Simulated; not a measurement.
# CaSnO3 (perovskite): how the settings move a single-point run

How sensitive is a single-point run of CaSnO3 (perovskite) to its settings? A reference run comes first, then three runs with altered input.

Computed with an electronic-structure code (reference: DFT PBE, scalar-relativistic, plane waves, PAW, unless a step's input says otherwise).

## 1. The system as given

Symmetry: Pm-3m, No. 221, cubic system. The conventional cell has a = 3.945 Å, b = 3.945 Å, c = 3.945 Å, α = 90.00°, β = 90.00°, γ = 90.00°. Ca (site symmetry m-3m) is surrounded by 12 O at 2.79 Å. Around Sn (site symmetry m-3m) lie 6 O at 1.97 Å. Around O (site symmetry 4/mmm) lie 2 Sn at 1.97 Å and 4 Ca at 2.79 Å.

Coordinates:

```
Ca Sn O
1.0
     3.94500    0.00000    0.00000
     0.00000    3.94500    0.00000
     0.00000    0.00000    3.94500
Ca Sn O
1 1 3
Cartesian
  0.0000 0.0000 0.0000
  1.9725 1.9725 1.9725
  0.0000 1.9725 1.9725
  1.9725 1.9725 0.0000
  1.9725 0.0000 1.9725
```

## 2. Baseline

input.yaml reads:

```yaml
crystal:
  lattice:
    - [3.944997138, 0.0, 0.0]
    - [0.0, 3.944997138, 0.0]
    - [0.0, 0.0, 3.944997138]
  atoms:
    - { symbol: Ca, position: [0.0, 0.0, 0.0] }
    - { symbol: Sn, position: [0.5, 0.5, 0.5] }
    - { symbol: O, position: [0.0, 0.5, 0.5] }
    - { symbol: O, position: [0.5, 0.5, 0.0] }
    - { symbol: O, position: [0.5, 0.0, 0.5] }
basis:
  ecutwfc: 420
  ecutrho_ratio: 4
kpoints:
  mp_grid: { grid: [6, 6, 6] }
hamiltonian:
  xc: pbe
scf:
  occupations: { method: gaussian, width: 0.05 }
output:
  forces: true
  stress: true
  eigenvalues: true
```

Run with:

```bash
$ dft run input.yaml --threads 4 --pin off --max-ram 8192MiB --backend cpu --events-out ev --progress --plain --runs-dir out
```

The main lines of its log:

```text
[...]
Basis set: ecut = 420 eV, 1213 PW (Γ), exchange–correlation on 54×54×54 points (8 copies of the dense FFT grid, shifted against one another)
[...]
k-points: 20 of 216
[...]
SCF iter   1: F=—  HF=-9545.921752 eV  |F-HF|=—  |Δ(HF+E_count)|=         —  Δρ=1.17e-3  dr2=4.18e-4  ethr=1.77e-3  ⟨swp⟩=7.3  Hψ=2657  notcnv=0
preconditioner: auto → Resta (q_TF=auto, 2.561 Å⁻¹)  ε∞=3.9  [insulator: Δε(μ)=2.579 eV  Ē_g=17.743 eV  σ=0.050 eV  W_gap=1.00  n_scr=18 (ndim 8)  ℏωp=30.0 eV  f_vac=0.000  D(μ)=0.00/eV (n_scr^D=0)  ε∞_Penn≈3.9]
SCF iter   2: F=—  HF=-9545.922127 eV  |F-HF|=—  |Δ(HF+E_count)|=   3.75e-4  Δρ=5.58e-4  dr2=1.29e-4  ethr=9.95e-7  ⟨swp⟩=2.9  Hψ=1170  notcnv=0  defer=3
[...]
SCF iter   6: F=—  HF=-9545.921865 eV  |F-HF|=—  |Δ(HF+E_count)|=   4.58e-7  Δρ=1.19e-5  dr2=1.70e-7  ethr=4.00e-9  ⟨swp⟩=2.0  Hψ=829  notcnv=0
SCF iter   7: F=-9545.921865 eV  HF=-9545.921865 eV  |F-HF|=1.54e-8  |Δ(HF+E_count)|=   6.19e-8  Δρ=3.90e-6  dr2=1.81e-8  ethr=2.38e-10  ⟨swp⟩=6.5  Hψ=2112  notcnv=0
[...]
SCF converged after 7 iterations
Free energy (F): -9545.921865 eV
[...]
E sigma→0 (E₀):  -9545.921865 eV
Fermi energy:    11.009501 eV
[...]
  P = ⅓ Tr σ = 16.0739 GPa (160.739 kbar)
[...]
```

Wall time 0.78 s (4 threads of Arm Neoverse V1, shared host); peak memory 0.35 GiB.

## 3. Changed: mp_grid.grid [8, 8, 8], scf.algorithm direct_min

Edit input.yaml of step 2 so:

```diff
@@ -15,3 +15,3 @@
 kpoints:
-  mp_grid: { grid: [6, 6, 6] }
+  mp_grid: { grid: [8, 8, 8] }
 hamiltonian:
@@ -20,2 +20,3 @@
   occupations: { method: gaussian, width: 0.05 }
+  algorithm: direct_min
 output:
@@ -23,2 +24 @@
   stress: true
-  eigenvalues: true
```

Run with:

```bash
$ dft run input.yaml --threads 4 --pin off --max-ram 8192MiB --backend cpu --events-out ev --progress --plain --runs-dir out
```

Standard output, shortened:

```text
Warning: RAYON_NUM_THREADS=4 ignored (pool sized by the plan → 4); use --threads N
[...]
Pseudopotentials: kind: paw
Pseudopotential: Ca, paw, valence charge 10, recommended cutoff 420 eV (normal), Ca.paw
Pseudopotential: Sn, paw, valence charge 14, recommended cutoff 420 eV (normal), Sn.paw
Pseudopotential: O, paw, valence charge 6, recommended cutoff 420 eV (normal), O.paw
Functional definition: PBE
[...]
Crystal: 5 atoms, lattice volume = 61.396 Å³
Basis set: ecut = 420 eV, 1213 PW (Γ), exchange–correlation on 54×54×54 points (8 copies of the dense FFT grid, shifted against one another)
Bands: 26, of which v1, the nominal top of the filled ones, is band 21 counted from 1 (20 counted from 0)
Symmetry: 48 space group operations
Space group: Pm-3m (ITA 221), of the structure as read, at distance tolerance 3.9e-5 Å
k-points: 35 of 512
[...]
SCF iter   1: F=—  HF=-9545.920590 eV  |F-HF|=—  |Δ(HF+E_count)|=         —  Δρ=1.38e-3  dr2=8.60e-4  ethr=1.77e-3  ⟨swp⟩=12.3  Hψ=4893  notcnv=3
[...]
SCF iter   6: F=-9545.922013 eV  HF=-9545.922013 eV  |F-HF|=4.31e-9  |Δ(HF+E_count)|=   4.50e-9  Δρ=3.43e-6  dr2=4.90e-9  ethr=7.99e-11  ⟨swp⟩=4.1  Hψ=2319  notcnv=0
[...]
SCF converged after 6 iterations
Stability not checked: this state was not tested for a lower state beside it, because a direct minimisation reached the state, and no test of it is asked (direct_minimisation; see scf.lower_state_search)
Free energy (F): -9545.922013 eV
[...]
E sigma→0 (E₀):  -9545.922013 eV
Fermi energy:    11.009449 eV
[...]
--- Forces (eV/Å), atoms counted from 1 ---
  atom   1  Ca     0.00000000     0.00000000     0.00000000
  atom   2  Sn     0.00000000     0.00000000     0.00000000
  atom   3  O      0.00000000    -0.00000000     0.00000000
  atom   4  O      0.00000000    -0.00000000     0.00000000
  atom   5  O      0.00000000     0.00000000     0.00000000
[...]
--- Stress (GPa, compression-positive) ---
       16.069512       0.000000       0.000000
        0.000000      16.069512       0.000000
        0.000000       0.000000      16.069512
  P = ⅓ Tr σ = 16.0695 GPa (160.695 kbar)
--- Band table (eV; the first three rows and the last of 35) ---
  k-point 0: bands = ["-29.7504", "-11.0193", "-11.0193", "-10.7070", "-10.7070", "-10.7070", "-9.6558", "-9.6558", "-9.6558", "-8.9717", "-4.6927", "-4.6927", "4.3231", "4.3231", "4.3231", "8.5221", "8.5221", "8.5221", "8.6594", "8.6594", "8.6594", "12.3036", "14.3338", "14.3338", [...]
[...]
```

It took 3.3 s on 4 threads of Arm Neoverse V1, shared host; peak memory 0.44 GiB.

Changing the k-point mesh and solver leaves the energy as it was (0.0 meV/atom).

## 4. Changing settings: basis.precision f64, eigensolver.kind davidson

Edit input.yaml of step 2 so:

```diff
@@ -14,2 +14,3 @@
   ecutrho_ratio: 4
+  precision: f64
 kpoints:
@@ -20,2 +21,3 @@
   occupations: { method: gaussian, width: 0.05 }
+  eigensolver: { kind: davidson }
 output:
@@ -23,2 +25 @@
   stress: true
-  eigenvalues: true
```

Run with:

```bash
$ dft run input.yaml --threads 4 --pin off --max-ram 8192MiB --backend cpu --events-out ev --progress --plain --runs-dir out
```

Standard output, shortened:

```text
Warning: RAYON_NUM_THREADS=4 ignored (pool sized by the plan → 4); use --threads N
[...]
[... 5 set-up lines as earlier in the session ...]
[...]
Crystal: 5 atoms, lattice volume = 61.396 Å³
Basis set: ecut = 420 eV, 1213 PW (Γ), exchange–correlation on 54×54×54 points (8 copies of the dense FFT grid, shifted against one another)
Bands: 26, of which v1, the nominal top of the filled ones, is band 21 counted from 1 (20 counted from 0)
[... 2 set-up lines as earlier in the session ...]
k-points: 20 of 216
[...]
SCF iter   1: F=—  HF=-9545.920890 eV  |F-HF|=—  |Δ(HF+E_count)|=         —  Δρ=1.38e-3  dr2=8.57e-4  ethr=1.77e-3  ⟨swp⟩=12.4  Hψ=2755  notcnv=1
[...]
SCF iter   6: F=-9545.921865 eV  HF=-9545.921865 eV  |F-HF|=1.46e-10  |Δ(HF+E_count)|=   1.55e-7  Δρ=4.11e-6  dr2=5.60e-9  ethr=2.85e-10  ⟨swp⟩=3.4  Hψ=1152  notcnv=0
[...]
SCF converged after 6 iterations
Free energy (F): -9545.921865 eV
[...]
E sigma→0 (E₀):  -9545.921865 eV
Fermi energy:    11.009426 eV
[...]
--- Forces (eV/Å), atoms counted from 1 ---
  atom   1  Ca     0.00000000     0.00000000     0.00000000
  atom   2  Sn     0.00000000    -0.00000000     0.00000000
  atom   3  O      0.00000000     0.00000000     0.00000000
  atom   4  O      0.00000000     0.00000000     0.00000000
  atom   5  O      0.00000000    -0.00000000     0.00000000
[...]
--- Stress (GPa, compression-positive) ---
       16.073512       0.000000       0.000000
        0.000000      16.073512       0.000000
        0.000000       0.000000      16.073512
  P = ⅓ Tr σ = 16.0735 GPa (160.735 kbar)
```

It took 0.82 s on 4 threads of Arm Neoverse V1, shared host; peak memory 0.34 GiB.

Same state: the changed arithmetic precision and solver leaves the energy within 0.5 meV/atom. Cost: 6 SCF cycles against 7.

## 5. Changed: occupations.method fermi_dirac, occupations.width 0.001, scf.algorithm density_mixing, mixing.algorithm broyden, mixing.beta 0.5

Edit input.yaml of step 2 so:

```diff
@@ -19,3 +19,5 @@
 scf:
-  occupations: { method: gaussian, width: 0.05 }
+  occupations: { method: fermi_dirac, width: 0.001 }
+  algorithm: density_mixing
+  mixing: { algorithm: broyden, beta: 0.5 }
 output:
@@ -23,2 +25,5 @@
   stress: true
-  eigenvalues: true
+  write_density: true
+  write_potential: true
+  elf: true
+  volumetric_format: npy
```

Run with:

```bash
$ dft run input.yaml --threads 4 --pin off --max-ram 8192MiB --backend cpu --events-out ev --progress --plain --runs-dir out
```

Standard output, shortened:

```text
Warning: RAYON_NUM_THREADS=4 ignored (pool sized by the plan → 4); use --threads N
[...]
[... 5 set-up lines as earlier in the session ...]
[...]
Crystal: 5 atoms, lattice volume = 61.396 Å³
Basis set: ecut = 420 eV, 1213 PW (Γ), exchange–correlation on 54×54×54 points (8 copies of the dense FFT grid, shifted against one another)
Bands: 26, of which v1, the nominal top of the filled ones, is band 21 counted from 1 (20 counted from 0)
[... 2 set-up lines as earlier in the session ...]
k-points: 20 of 216
[...]
SCF converged after 6 iterations
Stability not checked: this state was not tested for a lower state beside it, because the mixer in use, unlike msr1, does not test its closes by its own steps (another_mixer; see scf.mixing.algorithm and scf.lower_state_search)
Free energy (F): -9545.921865 eV
[...]
E sigma→0 (E₀):  -9545.921865 eV
Fermi energy:    11.009517 eV
[...]
--- Forces (eV/Å), atoms counted from 1 ---
  atom   1  Ca    -0.00000000     0.00000000    -0.00000000
  atom   2  Sn     0.00000000     0.00000000     0.00000000
  atom   3  O      0.00000000     0.00000000    -0.00000000
  atom   4  O      0.00000000     0.00000000     0.00000000
  atom   5  O      0.00000000    -0.00000000     0.00000000
[...]
--- Stress (GPa, compression-positive) ---
       16.074069       0.000000       0.000000
       -0.000000      16.074069       0.000000
        0.000000       0.000000      16.074069
  P = ⅓ Tr σ = 16.0741 GPa (160.741 kbar)
--- Band table (eV; the first three rows and the last of 20) ---
[... band rows left out ...]
[...]
```

It took 0.94 s on 4 threads of Arm Neoverse V1, shared host; peak memory 0.35 GiB.

The changed input (smearing, solver and mixing) leaves the energy the same to the digits printed.

## 6. Comparison

```
                                                                                                                                run     ending       energy change  pressure (GPa)  gap (eV)  force (eV/Å)  cycles    time
                                                                                                                          reference  converged                   0            16.1      2.59          0.00       7  0.78 s
                                                                                1: mp_grid.grid [8, 8, 8], scf.algorithm direct_min  converged        0.0 meV/atom            16.1      2.59          0.00       6   3.3 s
                                                                                  2: basis.precision f64, eigensolver.kind davidson  converged        0.0 meV/atom            16.1      2.59          0.00       6  0.82 s
3: occupations.method fermi_dirac, occupations.width 0.001, scf.algorithm density_mixing, mixing.algorithm broyden, mixing.beta 0.5  converged  0.0 meV/atom (σ→0)            16.1      2.59          0.00       6  0.94 s
```

Times don't compare one to one where runs were asked for different outputs or read a saved state (see the inputs); cycles may leave out searches for a lower state.

Residual by cycle in the longest SCF loop of each run; runs are numbered as in the table. The quantity is the density residual dr2, in eV.

```
cycle  reference   run 1   run 2   run 3
    1     4.2e-4  8.6e-4  8.6e-4  4.2e-4
    2     1.3e-4  9.3e-4  5.3e-5  1.3e-4
    3     1.6e-5  5.1e-5  1.6e-5  2.5e-5
    4     8.8e-6  9.1e-7  2.4e-6  1.0e-5
    5     1.7e-6  3.4e-8  1.2e-7  3.1e-7
    6     1.7e-7  4.9e-9  5.6e-9  2.4e-8
    7     1.8e-8       -       -       -
```

**Reading.** Of the converged runs whose energies compare with the reference's, none moves it noticeably. The structure is not at rest: the sound run finds 16 GPa, so these are no properties of the relaxed crystal. 

The gaps are Kohn-Sham values of a semilocal functional, not quasiparticle or optical gaps. Such gaps usually fall short of the measured ones. Spin-orbit coupling is left out, though the cell holds Sn; it can move the gap.
